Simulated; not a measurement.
# Lu-Ca mixtures: scan of ordered alloys across composition in Python

The task is a scan of ordered alloys across composition, for Lu-Ca mixtures.

All numbers are computed with an electronic-structure code through its Python package. Level of theory: DFT PBE, plane waves, PAW.

### Step 1. Starting point

Lu Fm-3m: It takes space group Fm-3m (No. 225, cubic). The conventional cell has a = 4.900 Å, b = 4.900 Å, c = 4.900 Å, α = 90.00°, β = 90.00°, γ = 90.00°. Lu (site symmetry m-3m) has 12 Lu at 3.46 Å as nearest neighbours.

CaLu3 Pm-3m: Symmetry: Pm-3m, No. 221, cubic system. The conventional cell has a = 5.072 Å, b = 5.072 Å, c = 5.072 Å, α = 90.00°, β = 90.00°, γ = 90.00°. Around Ca (site symmetry m-3m) lie 12 Lu at 3.59 Å. Around Lu (site symmetry 4/mmm) lie 4 Ca at 3.59 Å and 8 Lu at 3.59 Å.

CaLu P4/mmm: Symmetry: P4/mmm, No. 123, tetragonal system. The conventional cell has a = 3.709 Å, b = 3.709 Å, c = 5.245 Å, α = 90.00°, β = 90.00°, γ = 90.00°. Around Ca (site symmetry 4/mmm) lie 4 Ca at 3.71 Å and 8 Lu at 3.71 Å. Lu (site symmetry 4/mmm) has 8 Ca at 3.71 Å and 4 Lu at 3.71 Å as nearest neighbours.

Ca3Lu Pm-3m: The structure is cubic, space group Pm-3m (No. 221). The conventional cell has a = 5.418 Å, b = 5.418 Å, c = 5.418 Å, α = 90.00°, β = 90.00°, γ = 90.00°. Around Ca (site symmetry 4/mmm) lie 8 Ca at 3.83 Å and 4 Lu at 3.83 Å. Lu (site symmetry m-3m) is surrounded by 12 Ca at 3.83 Å.

Ca Fm-3m: Symmetry: Fm-3m, No. 225, cubic system. Conventional cell: a = 5.590 Å, b = 5.590 Å, c = 5.590 Å, α = 90.00°, β = 90.00°, γ = 90.00°. Ca (site symmetry m-3m) is surrounded by 12 Ca at 3.95 Å.

No structure file is read: the coordinates are typed or built in the script.

### Step 2. The code

Contents of run_alloy.py:

```python
from collections import Counter
import warnings

import dft as az
import numpy as np


def fcc(A, a):
    return (
        az.Lattice.fcc(a)
        .space_group(225)
        .atom(A, (0, 0, 0))
        .primitive()
    )

A_FIRST, A_LAST = 4.9, 5.59


def solve(name, crystal):
    calc = crystal.calculation()
    calc = calc.functional(az.Functional.PBE)
    calc = calc.basis(460)
    calc = calc.kpoints(spacing=0.33)
    calc = calc.occupations("cold", width=0.05)
    calc = calc.band_table()
    calc = calc.relax(force_tolerance=0.01, max_steps=40, cell=True)
    return calc.run(threads=1)


def volume_per_atom(outcome):
    return abs(np.linalg.det(outcome.lattice.cell_ang)) / len(outcome.lattice.sites)


def counts(outcome):
    return Counter(site.symbol for site in outcome.lattice.sites)

warnings.simplefilter("ignore", az.DeckWarning)

phases = {}
for k in range(4 + 1):
    a = A_FIRST + (A_LAST - A_FIRST) * k / 4
    cell = fcc("Lu", a).conventional().resolved()
    sites = [site.position for site in cell.sites if site.symbol == "Lu"]
    for position in sites[:k]:
        cell = cell.substitution("Ca", at=position, replaces="Lu")
    phases[f"Lu{4 - k}Ca{k}"] = cell.resolved()

done = {name: solve(name, crystal) for name, crystal in phases.items()}

# x is the share of the second element on the mixed sites; both end members stand on this same lattice
x = {name: counts(o)["Ca"] / (counts(o)["Lu"] + counts(o)["Ca"]) for name, o in done.items()}
first, last = min(x, key=x.get), max(x, key=x.get)
energy = {name: o.report["energy_sigma0_ev"] / len(o.lattice.sites) for name, o in done.items()}
volume = {name: volume_per_atom(o) for name, o in done.items()}
rows = []
for name in sorted(done, key=x.get):
    line = lambda table: (1 - x[name]) * table[first] + x[name] * table[last]
    rows.append((name, x[name], 1000 * (energy[name] - line(energy)), volume[name], 100 * (volume[name] / line(volume) - 1)))
print("| cell | x(Ca) | E_mix (meV/atom) | V (A^3/atom) | excess V (%) |")
print("| --- | --- | --- | --- | --- |")
for row in rows:
    print(f"| {row[0]} | {row[1]:.3f} | {row[2]:+.1f} | {row[3]:.3f} | {row[4]:+.2f} |")
# a fit of these few cells to Omega x(1 - x); small periodic cells, not a random solution
shape = np.array([row[1] * (1 - row[1]) for row in rows])
print("Omega =", round(float(shape @ [row[2] for row in rows] / (shape @ shape)), 1), "meV/atom")
```

### Step 3. Launch

Started as:

```console
> python run_alloy.py
```

Output:

```text
| cell | x(Ca) | E_mix (meV/atom) | V (A^3/atom) | excess V (%) |
| --- | --- | --- | --- | --- |
| Lu4Ca0 | 0.000 | +0.0 | 28.678 | +0.00 |
| Lu3Ca1 | 0.250 | +158.2 | 31.364 | -2.33 |
| Lu2Ca2 | 0.500 | +204.3 | 34.763 | -2.21 |
| Lu1Ca3 | 0.750 | +139.2 | 38.417 | -1.45 |
| Lu0Ca4 | 1.000 | +0.0 | 42.417 | +0.00 |
Omega = 804.5 meV/atom
```

Wall time 2.7 min (1 thread of Arm Neoverse V1, shared host); peak memory 0.54 GiB.

Lines on the test bed's own set-up are left out of the output.

### Step 4. The runs side by side

One row for each of the 5 runs:

```csv
run,system,space group at the end,energy (eV/atom),from the elements (meV/atom),final volume (Å³/atom),pressure (GPa),SCF cycles in all,CPU time (s)
1,Lu (4 atoms),Fm-3m,-14732.3989,0.0,28.68,-0.01,25,27
2,CaLu3 (4 atoms),Pm-3m,-11503.3572,158.2,31.36,0.00,24,21
3,CaLu (4 atoms),P4/mmm,-8274.4278,204.3,34.76,0.00,68,84
4,Ca3Lu (4 atoms),Pm-3m,-5045.6095,139.2,38.42,0.01,26,16
5,Ca (4 atoms),Fm-3m,-1816.8653,0.0,42.42,0.01,18,11
```

Energies are extrapolated to zero smearing width, as in the script. Totals carry meaning only in balanced differences at one level of theory.

### Step 5. How the relaxation of run 1 went

Relaxation path:

```csv
step,E - E(step 1) (eV/cell),largest force component (eV/Å),pressure (GPa),volume (Å³)
1,0.0000,0.0000,-1.17,117.65
2,-0.0108,0.0000,0.28,114.04
3,-0.0113,0.0000,-0.01,114.71
4,-0.0110,0.0000,-0.01,114.71
```

Step 1 is the start. Step 4 repeats the geometry before it on a plane-wave basis chosen anew for that cell, so its energy need not be comparable with the rows above.

|  | before | after | change |
| --- | --- | --- | --- |
| a (Å) | 4.900 | 4.859 | -0.8 % |
| b (Å) | 4.900 | 4.859 | -0.8 % |
| c (Å) | 4.900 | 4.859 | -0.8 % |
| volume (Å³/atom) | 29.41 | 28.68 | -2.5 % |
| shortest distance (Å) | 3.465 | 3.436 | -0.8 % |
| space group (0.01 Å) | Fm-3m | Fm-3m | same |

Forces and stress were held to the start's 192 operations: a distortion of lower symmetry was not tested.

### Step 6. Path of the relaxation of run 2

Step by step:

| step | E - E(step 1) (eV/cell) | largest force component (eV/Å) | pressure (GPa) | volume (Å³) |
| --- | --- | --- | --- | --- |
| 1 | 0.0000 | 0.0000 | -1.36 | 130.52 |
| 2 | -0.0227 | 0.0000 | -0.08 | 125.73 |
| 3 | -0.0227 | 0.0000 | 0.01 | 125.46 |
| 4 | -0.0224 | 0.0000 | 0.00 | 125.46 |

Step 1 is the start. Step 4 repeats the geometry before it on a plane-wave basis chosen anew for that cell, so its energy need not be comparable with the rows above.

|  | before | after | change |
| --- | --- | --- | --- |
| a (Å) | 5.072 | 5.006 | -1.3 % |
| b (Å) | 5.072 | 5.006 | -1.3 % |
| c (Å) | 5.072 | 5.006 | -1.3 % |
| volume (Å³/atom) | 32.63 | 31.36 | -3.9 % |
| shortest distance (Å) | 3.587 | 3.540 | -1.3 % |
| space group (0.01 Å) | Pm-3m | Pm-3m | same |

The run keeps the 48 symmetry operations of the start, so it could not have lowered the symmetry.

### Step 7. Summary of results

| quantity | value |
| --- | --- |
| runs compared | 5 |
| energy of CaLu3 (run 2) from the elements | 158 meV/atom |
| energy of CaLu (run 3) from the elements | 204 meV/atom |
| energy of Ca3Lu (run 4) from the elements | 139 meV/atom |

Mixing energies: +139 meV an atom at x(Lu) = 0.25 (volume -1.5 % off the straight line), +204 meV an atom at x(Lu) = 0.50 (volume -2.2 % off the straight line) and +158 meV an atom at x(Lu) = 0.75 (volume -2.3 % off the straight line). All are positive, so the end members on this lattice are favoured over these cells. In run 1, the volume shrank by 2.5 % over 2 moves, and the space group stayed Fm-3m. In run 2, over 2 moves the cell shrank by 3.9 % in volume, and the space group stayed Pm-3m. For the metals among these cells the mesh is coarse, so their volumes and pressures are rough. These are small ordered cells, with both end members on the same lattice, which need not be their own; they aren't random solutions. Differences under about 40 meV an atom lie within the error of mesh and functional. The cells are prototypes set up for this calculation and needn't exist.
